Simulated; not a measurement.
# HfNbF3: from a guess to a relaxed structure

The task: take a trial cell of HfNbF3 to zero force and stress.

Computed with an electronic-structure code (DFT PBE, scalar-relativistic, plane waves, PAW, unless a step's input says otherwise).

1 further run of the same task is left out (set aside as unsound or not needed).

### 1 Starting point

The structure is tetragonal, space group P4/mmm (No. 123). Conventional cell: a = 3.885 Å, b = 3.885 Å, c = 5.242 Å, α = 90.00°, β = 90.00°, γ = 90.00°. Around Hf (site symmetry 4/mmm) lie 4 F at 2.75 Å. Nb (site symmetry 4/mmm) has 6 F at 1.94 to 2.62 Å in its first shell of neighbours. F (site symmetry mmm) is surrounded by 2 Nb at 1.94 Å. F (site symmetry 4/mmm) has 2 Nb at 2.62 Å and 4 Hf at 2.75 Å in its first shell of neighbours.

Coordinates:

```cif
data_structure
_symmetry_space_group_name_H-M 'P4/mmm'
_symmetry_Int_Tables_number 123
_cell_length_a 3.8853
_cell_length_b 3.8853
_cell_length_c 5.2417
_cell_angle_alpha 90.000
_cell_angle_beta 90.000
_cell_angle_gamma 90.000
_cell_volume 79.13
loop_
_atom_site_label
_atom_site_type_symbol
_atom_site_symmetry_multiplicity
_atom_site_Wyckoff_symbol
_atom_site_fract_x
_atom_site_fract_y
_atom_site_fract_z
_atom_site_occupancy
Hf1 Hf 1 a 0.00000 0.00000 0.00000 1
Nb1 Nb 1 d 0.50000 0.50000 0.50000 1
F1 F 2 e 0.00000 0.50000 0.50000 1
F2 F 1 c 0.50000 0.50000 0.00000 1
```

Recipe of the guess: random cell by space group and Wyckoff sites (P4/mmm, No. 123). Its size is a rough estimate.

### 2 The guess as it stands, on a coarse mesh

input.yaml reads:

```yaml
crystal:
  lattice:
    - [3.88533137, 0.0, 0.0]
    - [0.0, 3.88533137, 0.0]
    - [0.0, 0.0, 5.24166705]
  atoms:
    - { symbol: Hf, position: [0.0, 0.0, 0.0] }
    - { symbol: Nb, position: [0.5, 0.5, 0.5] }
    - { symbol: F, position: [0.0, 0.5, 0.5] }
    - { symbol: F, position: [0.5, 0.0, 0.5] }
    - { symbol: F, position: [0.5, 0.5, 0.0] }
basis:
  ecutwfc: 420
kpoints:
  mp_grid: { grid: [4, 4, 4] }
hamiltonian:
  xc: pbe
scf:
  occupations: { method: gaussian, width: 0.1 }
  lower_state_search: "off"
output:
  forces: true
  stress: true
  eigenvalues: true
```

Run with:

```console
> dft run input.yaml --threads 1 --pin off --max-ram 2560MiB --backend cpu --events-out ev --progress --plain --runs-dir out
```

Log, shortened:

```text
Warning: RAYON_NUM_THREADS=1 ignored (pool sized by the plan → 1); use --threads N
[...]
Pseudopotentials: kind: paw
Pseudopotential: Hf, paw, valence charge 26, recommended cutoff 420 eV (normal), Hf.paw
Pseudopotential: Nb, paw, valence charge 13, recommended cutoff 420 eV (normal), Nb.paw
Pseudopotential: F, paw, valence charge 7, recommended cutoff 420 eV (normal), F.paw
Functional definition: PBE
[...]
Crystal: 5 atoms, lattice volume = 79.127 Å³
Basis set: ecut = 420 eV, 1545 PW (Γ), exchange–correlation on 54×54×72 points (8 copies of the dense FFT grid, shifted against one another)
Bands: 36, of which v1, the nominal top of the filled ones, is band 30 counted from 1 (29 counted from 0)
Symmetry: 16 space group operations
[...]
SCF converged after 9 iterations
Free energy (F): -22694.523584 eV
[...]
E sigma→0 (E₀):  -22694.505279 eV
Entropy (-TS):   -0.036610 eV (-7.322 meV/atom)
Fermi energy:    12.597472 eV
[...]
--- Forces (eV/Å), atoms counted from 1 ---
  atom   1  Hf    -0.00000000    -0.00000000     0.00000000
  atom   2  Nb     0.00000000     0.00000000     0.00000000
  atom   3  F      0.00000000     0.00000000     0.00000000
  atom   4  F      0.00000000     0.00000000     0.00000000
  atom   5  F     -0.00000000    -0.00000000     0.00000000
[...]
--- Stress (GPa, compression-positive) ---
       11.495191       0.000000       0.000000
        0.000000      11.495191       0.000000
        0.000000       0.000000       5.752032
  P = ⅓ Tr σ = 9.5808 GPa (95.808 kbar)
--- Band table (eV; the first three rows and the last of 18) ---
[...]
```

Wall time 6.5 s (1 thread of Intel Xeon at 2.50GHz (Skylake/Cascade Lake), shared host); peak memory 0.39 GiB.

Read-out: pressure 9.6 GPa, largest force 0.00 eV/Å, gap on this mesh none (metal). A cheap, loose relaxation comes first.

### 3 Coarse relaxation

input.yaml, as its differences from that of step 2:

```diff
@@ -24 +24,9 @@
   eigenvalues: true
+  populations: true
+magnetization:
+  spin_polarized: true
+relax:
+  adjacent_minimum: "off"
+  f_tol: 0.04
+  max_steps: 70
+  cell: { stress_tol: 0.4 }
```

Run with:

```console
> dft run input.yaml --threads 1 --pin off --max-ram 2560MiB --backend cpu --events-out ev --progress --plain --runs-dir out
```

Log:

```text
Warning: RAYON_NUM_THREADS=1 ignored (pool sized by the plan → 1); use --threads N
band count auto-derived: 38 (N_el = 60.0; filled up to band 30; 36 by the electrons, moments and atoms)
Engine: dft, x86_64-unknown-linux-gnu
Pseudopotentials: kind: paw
Pseudopotential: Hf, paw, valence charge 26, recommended cutoff 420 eV (normal), Hf.paw
Pseudopotential: Nb, paw, valence charge 13, recommended cutoff 420 eV (normal), Nb.paw
Pseudopotential: F, paw, valence charge 7, recommended cutoff 420 eV (normal), F.paw
Functional definition: PBE
  parameter kappa = 0.804
  parameter beta = 0.06672455060314922
  exchange = pbe_x(kappa = kappa, mu = beta*pi^2/3)
  correlation = pbe_c(beta = beta)
Crystal: 5 atoms, lattice volume = 79.127 Å³
Basis set: ecut = 420 eV, 1545 PW (Γ), exchange–correlation on 54×54×72 points (8 copies of the dense FFT grid, shifted against one another)
Bands: 38, of which v1, the nominal top of the filled ones, is band 30 counted from 1 (29 counted from 0)
Symmetry: 16 space group operations
Space group: P4/mmm (ITA 123), of the structure as read, at distance tolerance 4.3e-5 Å
k-points: 18 of 64
Non-local potential: Hf, projectors of the file, l = 0: 3, l = 1: 2, l = 2: 2, l = 3: 3
Non-local potential: Nb, projectors of the file, l = 0: 3, l = 1: 2, l = 2: 2, l = 3: 1
Non-local potential: F, projectors of the file, l = 0: 2, l = 1: 2, l = 2: 1
PAW form: soft (Blöchl's): semilocal exchange-correlation on the pseudo side does not see the compensation charge
PAW one-centre angular grid: Hf, 590 points (default); XC on 64 Gauss nodes
PAW one-centre angular grid: Nb, 590 points (default); XC on 64 Gauss nodes
PAW one-centre angular grid: F, 110 points (default); XC on 64 Gauss nodes
Initial density: superposition of atomic densities (chi_scale 0.1, normalization cell, long waves kept (reshape's long-wave potential 0.22 eV rms))
Initial wavefunctions: pseudopotential atomic-orbital guess
Functional: x = pbe(κ = 0.804, μ = 0.2195149727645171), c = pbe(β = 0.06672455060314922)
SCF iter   1: F=—  HF=-22731.703419 eV  |F-HF|=—  |Δ(HF+E_count)|=         —  Δρ=2.46e-1 (↑2.46e-1 ↓2.46e-1)  dr2=3.66e2  dr2_m=0.00e0  M=0.000 μB ∫|m|=0.000 μB  β_m=0.30  ethr=3.10e-3  ⟨swp⟩=5.1  Hψ=2425  notcnv=0  defer=4
preconditioner: auto → Kerker (q_TF=auto, 2.605 Å⁻¹)  [metal: Δε(μ)=0.058 eV  Ē_g=16.469 eV  σ=0.100 eV  W_gap=0.31  n_scr=28 (ndim 8)  ℏωp=29.5 eV  f_vac=0.001  D(μ)=6.51/eV (n_scr^D=82)]
spin=Collinear: Kerker preconditioning applied to the charge; magnetization (m = ρ↑ − ρ↓) channel mixes plain (no charge-response kernel on spin).
SCF iter   2: F=—  HF=-22698.597301 eV  |F-HF|=—  |Δ(HF+E_count)|=    3.31e1  Δρ=5.80e-2 (↑5.80e-2 ↓5.80e-2)  dr2=3.45e1  dr2_m=0.00e0  M=0.000 μB ∫|m|=0.000 μB  β_m=0.32  ethr=3.10e-3  ⟨swp⟩=3.9  Hψ=2053  notcnv=0  defer=20
SCF iter   3: F=—  HF=-22695.100932 eV  |F-HF|=—  |Δ(HF+E_count)|=    3.50e0  Δρ=2.62e-2 (↑2.62e-2 ↓2.62e-2)  dr2=2.60e0  dr2_m=0.00e0  M=0.000 μB ∫|m|=0.000 μB  β_m=0.34  ethr=3.10e-3  ⟨swp⟩=2.7  Hψ=1343  notcnv=0  defer=23
SCF iter   4: F=—  HF=-22694.746601 eV  |F-HF|=—  |Δ(HF+E_count)|=   3.54e-1  Δρ=1.70e-2 (↑1.70e-2 ↓1.70e-2)  dr2=1.85e0  dr2_m=0.00e0  M=0.000 μB ∫|m|=0.000 μB  β_m=0.51  ethr=3.10e-3  ⟨swp⟩=2.1  Hψ=1285  notcnv=0  defer=21
SCF iter   5: F=—  HF=-22694.614279 eV  |F-HF|=—  |Δ(HF+E_count)|=   1.32e-1  Δρ=1.37e-2 (↑1.37e-2 ↓1.37e-2)  dr2=1.10e0  dr2_m=0.00e0  M=0.000 μB ∫|m|=0.000 μB  β_m=0.53  ethr=3.08e-3  ⟨swp⟩=2.3  Hψ=1332  notcnv=0  defer=21
SCF iter   6: F=—  HF=-22691.749296 eV  |F-HF|=—  |Δ(HF+E_count)|=    2.86e0  Δρ=5.79e-2 (↑5.79e-2 ↓5.40e-2)  dr2=6.72e-1  dr2_m=2.17e0  M=5.776 μB ∫|m|=5.776 μB  ethr=1.83e-3  ⟨swp⟩=2.1  Hψ=933  notcnv=0  defer=22
Mixer restart at iter 6: flushing history
SCF iter   7: F=—  HF=-22694.657752 eV  |F-HF|=—  |Δ(HF+E_count)|=         —  Δρ=1.58e-2 (↑1.58e-2 ↓1.45e-2)  dr2=1.10e0  dr2_m=7.03e-2  M=4.935 μB ∫|m|=4.936 μB  β_m=0.53  ethr=1.12e-3  ⟨swp⟩=3.8  Hψ=3267  notcnv=0  defer=44
SCF iter   8: F=—  HF=-22694.623346 eV  |F-HF|=—  |Δ(HF+E_count)|=   3.44e-2  Δρ=1.65e-2 (↑1.65e-2 ↓1.11e-2)  dr2=5.48e-1  dr2_m=8.11e-2  M=4.430 μB ∫|m|=4.431 μB  β_m=0.49  ethr=1.12e-3  ⟨swp⟩=2.6  Hψ=1936  notcnv=0  defer=47
SCF iter   9: F=—  HF=-22694.610330 eV  |F-HF|=—  |Δ(HF+E_count)|=   1.30e-2  Δρ=6.42e-3 (↑4.91e-3 ↓6.42e-3)  dr2=5.05e-2  dr2_m=1.65e-2  M=4.561 μB ∫|m|=4.563 μB  β_m=0.63  ethr=9.13e-4  ⟨swp⟩=2.2  Hψ=2267  notcnv=0  defer=54
SCF iter  10: F=—  HF=-22694.637906 eV  |F-HF|=—  |Δ(HF+E_count)|=   2.76e-2  Δρ=2.74e-3 (↑2.63e-3 ↓2.74e-3)  dr2=1.23e-2  dr2_m=3.82e-3  M=4.287 μB ∫|m|=4.288 μB  β_m=0.62  ethr=8.41e-5  ⟨swp⟩=2.2  Hψ=2399  notcnv=0  defer=54
SCF iter  11: F=—  HF=-22694.642457 eV  |F-HF|=—  |Δ(HF+E_count)|=   4.55e-3  Δρ=1.90e-3 (↑1.90e-3 ↓1.68e-3)  dr2=7.58e-3  dr2_m=1.69e-3  M=4.185 μB ∫|m|=4.186 μB  β_m=0.81  ethr=2.04e-5  ⟨swp⟩=2.0  Hψ=2486  notcnv=0  defer=39
SCF iter  12: F=—  HF=-22694.648022 eV  |F-HF|=—  |Δ(HF+E_count)|=   5.56e-3  Δρ=9.07e-4 (↑9.07e-4 ↓8.96e-4)  dr2=1.85e-3  dr2_m=2.09e-4  M=3.973 μB ∫|m|=3.974 μB  β_m=0.84  ethr=1.26e-5  ⟨swp⟩=2.0  Hψ=2411  notcnv=0  defer=39
SCF iter  13: F=—  HF=-22694.648475 eV  |F-HF|=—  |Δ(HF+E_count)|=   4.53e-4  Δρ=7.00e-4 (↑6.37e-4 ↓7.00e-4)  dr2=7.17e-4  dr2_m=8.65e-5  M=3.905 μB ∫|m|=3.907 μB  β_m=0.85  ethr=3.09e-6  ⟨swp⟩=2.0  Hψ=2250  notcnv=0  defer=40
SCF iter  14: F=—  HF=-22694.648546 eV  |F-HF|=—  |Δ(HF+E_count)|=   7.08e-5  Δρ=2.82e-4 (↑2.67e-4 ↓2.82e-4)  dr2=9.97e-5  dr2_m=3.33e-5  M=3.903 μB ∫|m|=3.904 μB  β_m=0.90  ethr=1.19e-6  ⟨swp⟩=2.0  Hψ=2065  notcnv=0  defer=40
SCF iter  15: F=—  HF=-22694.649022 eV  |F-HF|=—  |Δ(HF+E_count)|=   4.76e-4  Δρ=2.26e-4 (↑2.26e-4 ↓1.94e-4)  dr2=5.52e-5  dr2_m=1.45e-5  M=3.890 μB ∫|m|=3.892 μB  β_m=0.87  ethr=1.66e-7  ⟨swp⟩=2.0  Hψ=2414  notcnv=0  defer=43
SCF iter  16: F=—  HF=-22694.649048 eV  |F-HF|=—  |Δ(HF+E_count)|=   2.63e-5  Δρ=1.35e-4 (↑1.35e-4 ↓1.24e-4)  dr2=1.52e-5  dr2_m=7.76e-6  M=3.878 μB ∫|m|=3.880 μB  β_m=0.94  ethr=9.20e-8  ⟨swp⟩=2.0  Hψ=2205  notcnv=0  defer=43
SCF iter  17: F=—  HF=-22694.649069 eV  |F-HF|=—  |Δ(HF+E_count)|=   2.05e-5  Δρ=7.49e-5 (↑3.51e-5 ↓7.49e-5)  dr2=1.34e-5  dr2_m=1.13e-6  M=3.870 μB ∫|m|=3.871 μB  β_m=0.88  ethr=2.53e-8  ⟨swp⟩=2.0  Hψ=2417  notcnv=0  defer=43
SCF iter  18: F=—  HF=-22694.649072 eV  |F-HF|=—  |Δ(HF+E_count)|=   3.24e-6  Δρ=5.33e-5 (↑5.33e-5 ↓3.03e-5)  dr2=2.94e-6  dr2_m=8.84e-7  M=3.868 μB ∫|m|=3.869 μB  β_m=0.94  ethr=2.24e-8  ⟨swp⟩=2.1  Hψ=2211  notcnv=0  defer=43
SCF iter  19: F=—  HF=-22694.649075 eV  |F-HF|=—  |Δ(HF+E_count)|=   2.99e-6  Δρ=2.52e-5 (↑1.80e-5 ↓2.52e-5)  dr2=2.65e-6  dr2_m=1.05e-7  M=3.865 μB ∫|m|=3.866 μB  β_m=0.86  ethr=4.90e-9  ⟨swp⟩=2.0  Hψ=2425  notcnv=0  defer=43
SCF iter  20: F=—  HF=-22694.649075 eV  |F-HF|=—  |Δ(HF+E_count)|=   1.49e-7  Δρ=1.16e-5 (↑9.41e-6 ↓1.16e-5)  dr2=8.33e-8  dr2_m=5.89e-8  M=3.865 μB ∫|m|=3.866 μB  β_m=0.86  ethr=1.67e-10  ⟨swp⟩=7.2  Hψ=6054  notcnv=0
iter 21 did not close the SCF: its close was put off for a magnetic moment that had not settled (scf_convergence_deferred on its scf_iter line)
SCF iter  21: F=-22694.649075 eV  HF=-22694.649075 eV  |F-HF|=4.49e-9  |Δ(HF+E_count)|=   2.08e-7  Δρ=6.73e-6 (↑6.73e-6 ↓4.49e-6)  dr2=4.09e-8  dr2_m=1.80e-8  M=3.864 μB ∫|m|=3.866 μB  β_m=0.93  ethr=1.39e-10  ⟨swp⟩=4.6  Hψ=4869  notcnv=0
iter 22 did not close the SCF: its close was put off for a magnetic moment that had not settled (scf_convergence_deferred on its scf_iter line)
SCF iter  22: F=-22694.649075 eV  HF=-22694.649075 eV  |F-HF|=1.19e-8  |Δ(HF+E_count)|=   6.27e-8  Δρ=4.39e-6 (↑4.39e-6 ↓3.49e-6)  dr2=2.51e-8  dr2_m=5.36e-9  M=3.864 μB ∫|m|=3.865 μB  β_m=0.91  ethr=6.81e-11  ⟨swp⟩=1.9  Hψ=4210  notcnv=0
SCF iter  23: F=-22694.649075 eV  HF=-22694.649075 eV  |F-HF|=2.12e-9  |Δ(HF+E_count)|=   1.53e-8  Δρ=1.47e-6 (↑1.47e-6 ↓1.21e-6)  dr2=4.50e-9  dr2_m=2.16e-10  M=3.864 μB ∫|m|=3.865 μB  ethr=4.19e-11  ⟨swp⟩=2.0  Hψ=4163  notcnv=0
SCF 1 converged in 23 iterations: F = -22694.649075 eV  dr2 = 4.50e-9
relax step   1: F+E_penalty+E_count = -22694.64907535 eV  Δ(F+E_penalty+E_count) = +0.000e0 eV  max|allowed force component| = 1.980e-29 eV/Å  Δτ_max = 0.0000 Å  P = +11.754 GPa  Ω = 79.127 Å³  (23 SCF iters, dr2 threshold 1.00e-7 eV, accepted)
[... from here on, the SCF cycles and remarks between the steps are left out ...]
relax step   2: F+E_penalty+E_count = -22694.96385333 eV  Δ(F+E_penalty+E_count) = -3.148e-1 eV  max|allowed force component| = 2.019e-29 eV/Å  Δτ_max = 0.0000 Å  P = +1.660 GPa  Ω = 88.242 Å³  energy of the carried Pulay correction = -2.620e-2 eV  (16 SCF iters, dr2 threshold 5.00e-7 eV, accepted)
relax step   3: F+E_penalty+E_count = -22694.97914975 eV  Δ(F+E_penalty+E_count) = -1.530e-2 eV  max|allowed force component| = 1.212e-28 eV/Å  Δτ_max = 0.0000 Å  P = +0.195 GPa  Ω = 89.046 Å³  energy of the carried Pulay correction = -2.818e-2 eV  (12 SCF iters, dr2 threshold 5.00e-7 eV, accepted)
relax step   4: F+E_penalty+E_count = -22695.00354539 eV  Δ(F+E_penalty+E_count) = -2.440e-2 eV  max|allowed force component| = 1.881e-29 eV/Å  Δτ_max = 0.0000 Å  P = -0.741 GPa  Ω = 88.427 Å³  energy of the carried Pulay correction = -2.606e-2 eV  (10 SCF iters, dr2 threshold 5.00e-7 eV, accepted)
relax step   5: F+E_penalty+E_count = -22695.04784194 eV  Δ(F+E_penalty+E_count) = -4.430e-2 eV  max|allowed force component| = 1.270e-29 eV/Å  Δτ_max = 0.0000 Å  P = -0.752 GPa  Ω = 86.164 Å³  energy of the carried Pulay correction = -1.922e-2 eV  (12 SCF iters, dr2 threshold 5.00e-7 eV, accepted)
relax step   6: F+E_penalty+E_count = -22695.08981416 eV  Δ(F+E_penalty+E_count) = -4.197e-2 eV  max|allowed force component| = 1.467e-29 eV/Å  Δτ_max = 0.0000 Å  P = +0.154 GPa  Ω = 83.403 Å³  energy of the carried Pulay correction = -1.082e-2 eV  (11 SCF iters, dr2 threshold 5.00e-7 eV, accepted)
relax step   7: F+E_penalty+E_count = -22695.11289094 eV  Δ(F+E_penalty+E_count) = -2.308e-2 eV  max|allowed force component| = 1.893e-29 eV/Å  Δτ_max = 0.0000 Å  P = +1.071 GPa  Ω = 80.975 Å³  energy of the carried Pulay correction = -3.127e-3 eV  (12 SCF iters, dr2 threshold 5.00e-7 eV, accepted)
relax step   8: F+E_penalty+E_count = -22695.10961580 eV  Δ(F+E_penalty+E_count) = +3.275e-3 eV  max|allowed force component| = 1.846e-29 eV/Å  Δτ_max = 0.0000 Å  P = -0.918 GPa  Ω = 81.984 Å³  energy of the carried Pulay correction = -5.819e-3 eV  (9 SCF iters, dr2 threshold 5.00e-7 eV, rejected (line search))
relax step   9: F+E_penalty+E_count = -22695.11425712 eV  Δ(F+E_penalty+E_count) = -1.366e-3 eV  max|allowed force component| = 7.336e-30 eV/Å  Δτ_max = 0.0000 Å  P = +0.053 GPa  Ω = 81.590 Å³  energy of the carried Pulay correction = -4.845e-3 eV  (11 SCF iters, accepted)
relax step  10: F+E_penalty+E_count = -22695.21108631 eV  Δ(F+E_penalty+E_count) = -9.683e-2 eV  max|allowed force component| = 2.682e-30 eV/Å  Δτ_max = 0.0000 Å  P = +1.725 GPa  Ω = 81.590 Å³  stress off target by 2.61e0 GPa  SCF on the basis re-selected at this cell (its energy is not comparable with the rows above)  (9 SCF iters)
relax step  11: F+E_penalty+E_count = -22695.23924644 eV  Δ(F+E_penalty+E_count) = -2.816e-2 eV  max|allowed force component| = 3.155e-30 eV/Å  Δτ_max = 0.0000 Å  P = +0.489 GPa  Ω = 82.239 Å³  energy of the carried Pulay correction = -1.911e-3 eV  (9 SCF iters, dr2 threshold 5.00e-7 eV, accepted)
relax step  12: F+E_penalty+E_count = -22695.24093376 eV  Δ(F+E_penalty+E_count) = -1.687e-3 eV  max|allowed force component| = 2.871e-29 eV/Å  Δτ_max = 0.0000 Å  P = +0.018 GPa  Ω = 82.603 Å³  energy of the carried Pulay correction = -3.056e-3 eV  (8 SCF iters, dr2 threshold 5.00e-7 eV, accepted)
relax step  13: F+E_penalty+E_count = -22695.24765947 eV  Δ(F+E_penalty+E_count) = -6.726e-3 eV  max|allowed force component| = 1.830e-29 eV/Å  Δτ_max = 0.0000 Å  P = +0.120 GPa  Ω = 82.603 Å³  stress off target by 2.73e-1 GPa  SCF on the basis re-selected at this cell (its energy is not comparable with the rows above)  (7 SCF iters)
basis re-selected at this cell: Δ(F+E_penalty+E_count) = -6.726e-3 eV, ΔP = +0.102 GPa vs the last step (what re-selecting the basis moved, of the pressure what is left beyond the Pulay correction that the steps carried, after the strain that the cell walked since its last selection, with what the two solves' SCF thresholds leave and, on support functions, any second-order correction that the steps lacked; it is no measure of the basis error at this ecutwfc). The dense FFT grid was sized anew with the basis: this SCF ran on 30×30×30 points, the steps before it on 30×30×32, so part of this shift can come from that change (see relax.cell in the input reference). This SCF's stress stands 2.73e-1 GPa from its target on what of the cell is left free (relax.cell.stress_tol is 4.00e-1 GPa) and its largest allowed force component is 1.83e-29 eV/Å (relax.f_tol is 4.00e-2 eV/Å): within both
SCF converged after 7 iterations
Magnetization: 5.0192 μB (32.5096 up, 27.4904 down)
Absolute magnetization: 5.0349 μB (∫|ρ↑−ρ↓|, with the PAW one-centre terms)
Spin contamination: 0.0061 ħ² per cell (⟨S²⟩ above its minimum at these occupations)
Per-site moments (μB) at R_I (Å): [(1.3440871056669799, 1.2662056112617177), (1.2768778332906037, 0.8953425740996179), (0.12581856947748155, 0.8953425740996179), (0.12581856947748052, 0.8953425740996179), (0.1236041651099717, 0.9040679104999021)]
Free energy (F): -22695.247659 eV
Harris-Foulkes:  -22695.247659 eV  (|F-HF|=1.60e-10)
Internal energy: -22695.230406 eV  (E = F + TS)
E sigma→0 (E₀):  -22695.239033 eV
Entropy (-TS):   -0.017253 eV (-3.451 meV/atom)
Fermi energy:    12.020343 eV
--- Per-component energies (eV) ---
  E_band       = -400.033566
  E_kinetic    = 1431.906586
  E_local      = -8615.031475  (includes V_loc(G=0)·N_el)
  E_nonlocal   = -903.024399
  E_hartree    = 3672.122568
  E_xc         = -709.834190
  E_vxc        = -779.066513  (∫ρ·V_xc dr)
  E_paw        = -10600.834117  (= ΣΔE_a)
  E_vpaw       = 1120.930436  (= ΣTr[D̂ρ^β])
  E_aug_tail   = 0.006135  (compensation charges beyond the density's cutoff)
  E_ewald      = -6970.541514
  E_smearing   = -0.017253  (= −TS)
  E_closure    = -0.000000  (closes the sum)
  Σ components = -22695.247659   (vs F -22695.247659, Δ=0.00e0)
--- Forces (eV/Å), atoms counted from 1 ---
  atom   1  Hf     0.00000000     0.00000000     0.00000000
  atom   2  Nb    -0.00000000    -0.00000000     0.00000000
  atom   3  F      0.00000000     0.00000000     0.00000000
  atom   4  F      0.00000000     0.00000000     0.00000000
  atom   5  F      0.00000000     0.00000000     0.00000000
  max |Σ_I F_I| component: 7.57e-29 eV/Å
--- Stress (GPa, compression-positive) ---
        0.272942       0.000000       0.000000
        0.000000       0.272942       0.000000
        0.000000       0.000000      -0.186063
  P = ⅓ Tr σ = 0.1199 GPa (1.199 kbar)
--- Band table (eV; the first three rows and the last of 36) ---
  k-point 0 ↑: bands = ["-52.1496", "-44.9569", "-21.1601", "-21.1601", "-21.1505", "-20.8553", "-20.8527", "-20.8527", "-14.0923", "-13.9256", "-13.8620", "-1.9077", "-1.9054", "-1.9054", "-1.9051", "-1.9007", "-1.8997", "-1.8997", "4.0202", "4.0226", "4.0226", "4.9625", "4.9812", "4.9812", "5.0083", "5.0194", "5.0194", "8.2938", "10.1256", "10.1256", "10.1549", "10.7814", "10.8149", "12.8923", "12.8923", "12.9023", "12.9081", "12.9683"]
[... 3 lines left out ...]
--- Relaxed structure (11 steps of the walk, 10 accepted, 2 SCFs on fresh bases) ---
  F+E_penalty+E_count = -22695.24765947 eV   max|allowed force component| = 1.830e-29 eV/Å   (the final SCF, on the basis selected at the relaxed cell)
  cell:  # Å, volume = 82.6033 Å³
    - [4.3410549047254205, 0.0, 0.0]
    - [0.0, 4.3410549047254205, 0.0]
    - [0.0, 0.0, 4.383359566060131]
  atoms:
    - { symbol: Hf, position: [-1.0118312757974727e-34, -1.1593591185379398e-35, 0.0] }
    - { symbol: Nb, position: [0.5, 0.5, 0.5] }
    - { symbol: F, position: [7.430608513339121e-35, 0.5, 0.5] }
    - { symbol: F, position: [0.5, -3.311071553569732e-35, 0.5] }
    - { symbol: F, position: [0.5, 0.5, 0.0] }
--- Löwdin populations: 5 sites ---
  site symbol       q [e]    m [muB]
     0     Hf     25.4012     2.2237
     1     Nb     12.0343     2.4034
     2      F      7.4651     0.1125
     3      F      7.4651     0.1125
     4      F      7.4714     0.1102
  spilling = 0.002716 (of n_electrons = 60.000000)
```

Wall time 3.9 min (1 thread of Intel Xeon at 2.50GHz (Skylake/Cascade Lake), shared host); peak memory 0.46 GiB.

Relaxation path:

| step | energy from step 1 (eV/cell) | largest force component (eV/Å) | pressure (GPa) | volume (Å³) |
| --- | --- | --- | --- | --- |
| 1 | 0.0000 | 0.0000 | 11.75 | 79.13 |
| 2 | -0.3148 | 0.0000 | 1.66 | 88.24 |
| 3 | -0.3301 | 0.0000 | 0.20 | 89.05 |
| 4 | -0.3545 | 0.0000 | -0.74 | 88.43 |
| 5 | -0.3988 | 0.0000 | -0.75 | 86.16 |
| 6 | -0.4407 | 0.0000 | 0.15 | 83.40 |
| 7 | -0.4638 | 0.0000 | 1.07 | 80.97 |
| 8 | -0.4605 | 0.0000 | -0.92 | 81.98 |
| 9 | -0.4652 | 0.0000 | 0.05 | 81.59 |
| 10 | -0.5620 | 0.0000 | 1.72 | 81.59 |
| 11 | -0.5902 | 0.0000 | 0.49 | 82.24 |
| 12 | -0.5919 | 0.0000 | 0.02 | 82.60 |
| 13 | -0.5986 | 0.0000 | 0.12 | 82.60 |

Step 1 is the start. Steps 10, 13 each repeat the geometry before them on a plane-wave basis chosen anew, so the energy can jump there without any move. Step 8 was tried and not accepted.

|  | before | after | change |
| --- | --- | --- | --- |
| a (Å) | 3.885 | 4.341 | +11.7 % |
| b (Å) | 3.885 | 4.341 | +11.7 % |
| c (Å) | 5.242 | 4.383 | -16.4 % |
| volume (Å³/atom) | 15.83 | 16.52 | +4.4 % |
| shortest distance (Å) | 1.943 | 2.171 | +11.7 % |
| space group (0.01 Å) | P4/mmm | P4/mmm | same |

The run keeps the 16 symmetry operations of the start, so it could not have lowered the symmetry.

Per atom:

```tsv
atom	moment in the atom's sphere (μB)	Löwdin electrons
Hf1	1.34	25.40
Nb2	1.28	12.03
F3	0.13	7.46
F4	0.13	7.46
F5	0.12	7.47
```

The Löwdin counts miss 0.16 of the 60 electrons, which the atomic orbitals do not span, so they are no charges.

(Continued in part 2 of 3.)
